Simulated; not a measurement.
# CH5AlO2: ladder of methods at one geometry from a Python script

How do the methods compare on CH5AlO2, in result and in cost? The task is a ladder of methods at one geometry, for CH5AlO2. SMILES: O[CH2][AlH][OH].

Computed with the Python package of the program. The levels of theory stand in the script.

## 1. Starting point

Bond lengths: O1–C2 1.332 Å, C2–Al3 1.993 Å, Al3–O4 1.818 Å, O1–H5 1.015 Å, C2–H6 1.123 Å, C2–H7 1.115 Å, Al3–H8 1.587 Å, O4–H9 1.057 Å. Angles: O1–C2–Al3 109.7°, O1–C2–H6 108.6°, O1–C2–H7 111.6°, Al3–C2–H6 109.3°, Al3–C2–H7 110.3°, H6–C2–H7 107.3°, C2–O1–H5 110.3°, C2–Al3–O4 119.5°, C2–Al3–H8 119.3°, O4–Al3–H8 120.9°, Al3–O4–H9 103.7°.

No structure file is read: the coordinates are typed or built in the script.

## 2. The code

methods_ch5alo2.py reads:

```python
"""One geometry of CH5AlO2, method by method."""

import dft as az

BASIS = "def2-SVP"

geometry_ang = [
    ("O", [-0.4451, 1.1052, -1.2127]),
    ("C", [0.5977, 0.3639, -0.8419]),
    ("Al", [0.1072, -0.7389, 0.7439]),
    ("O", [-0.3322, 0.0847, 2.3043]),
    ("H", [-1.1259, 0.5339, -1.7028]),
    ("H", [1.4445, 1.0495, -0.5689]),
    ("H", [0.954, -0.289, -1.6731]),
    ("H", [0.2742, -2.3152, 0.6747]),
    ("H", [-1.386, 0.1595, 2.2594]),
]
geometry = az.Crystal.molecule()
for symbol, xyz in geometry_ang:
    geometry = geometry.atom(symbol, xyz)

setup = geometry.calculation().basis(gaussian=BASIS)

methods = ["mp2", "ccsd", "ccsd_t"]
reports = [setup.correlation(m).run(threads=1).report for m in methods]
print(f"Hartree-Fock reference {reports[0]['reference_energy_ev'] / 27.211386246:.6f} Ha")
best = reports[-1]["free_energy_ev"] - reports[-1]["reference_energy_ev"]
for method, each in zip(methods, reports):
    gained = each["free_energy_ev"] - each["reference_energy_ev"]
    print(f"{method:8s} total {each['free_energy_ev'] / 27.211386246:.6f} Ha  correlation {gained:9.4f} eV  ({100 * gained / best:.1f} % of the last)")
```

## 3. The input behind the calls

The engine receives this input (first run):

```yaml
crystal:
  periodic: [false, false, false]
  atoms:
    - { symbol: O, position_ang: [-0.4451, 1.1052, -1.2127] }
    - { symbol: C, position_ang: [0.5977, 0.3639, -0.8419] }
    - { symbol: Al, position_ang: [0.1072, -0.7389, 0.7439] }
    - { symbol: O, position_ang: [-0.3322, 0.0847, 2.3043] }
    - { symbol: H, position_ang: [-1.1259, 0.5339, -1.7028] }
    - { symbol: H, position_ang: [1.4445, 1.0495, -0.5689] }
    - { symbol: H, position_ang: [0.954, -0.289, -1.6731] }
    - { symbol: H, position_ang: [0.2742, -2.3152, 0.6747] }
    - { symbol: H, position_ang: [-1.386, 0.1595, 2.2594] }
basis:
  gaussian:
    orbitals: def2-SVP
correlation:
  method: mp2
```

## 4. Launch

Launch:

```bash
$ python methods_ch5alo2.py
```

The program printed:

```text
Hartree-Fock reference -432.180310 Ha
mp2      total -432.767626 Ha  correlation  -15.9817 eV  (92.4 % of the last)
ccsd     total -432.801286 Ha  correlation  -16.8976 eV  (97.7 % of the last)
ccsd_t   total -432.815709 Ha  correlation  -17.2901 eV  (100.0 % of the last)
```

Run time: 8.8 s. Hardware: 1 thread of Arm Neoverse V2, shared host; peak memory 0.33 GiB.

## 5. Inputs of later runs

The engine's inputs for the other runs:

Run 2, against run 1:

```diff
@@ -17 +17 @@
-  method: mp2
+  method: ccsd
```

Run 3, against run 1:

```diff
@@ -17 +17 @@
-  method: mp2
+  method: ccsd_t
```

Lines on the test bed's own set-up are left out of the output.

## 6. The runs side by side

One row for each of the 3 runs:

```
run  method  energy (eV)  iterations in all  CPU time (s)
  1     mp2  -11776.2070                 12          0.66
  2    ccsd  -11777.1230                 19           3.1
  3  ccsd_t  -11777.5154                 19           4.6
```

Correlation energies (total less mean field):

```
method  correlation (eV)  share of the last  miss against the last (eV)  CPU time (s)
   mp2           -15.982             92.4 %                      +1.308          0.66
  ccsd           -16.898             97.7 %                      +0.392           3.1
ccsd_t           -17.290            100.0 %                      +0.000           4.6
```

## 7. Outcome

| quantity | value |
| --- | --- |
| runs compared | 3 |
| correlation energy, last run | -17.290 eV |

**Reading.** mp2 catches 92 % of the correlation energy of ccsd_t. The dearest, run 3 (ccsd_t), took some 7 times as long as run 1 (mp2). Caveats:
- The geometry is a force-field or estimated start, not a minimum of this method, and the basis set is short of its limit. A lower total doesn't mark the better method: functionals have no common bound, and MP2 and coupled cluster aren't variational.
- Inner cores stay frozen, so this is valence correlation.
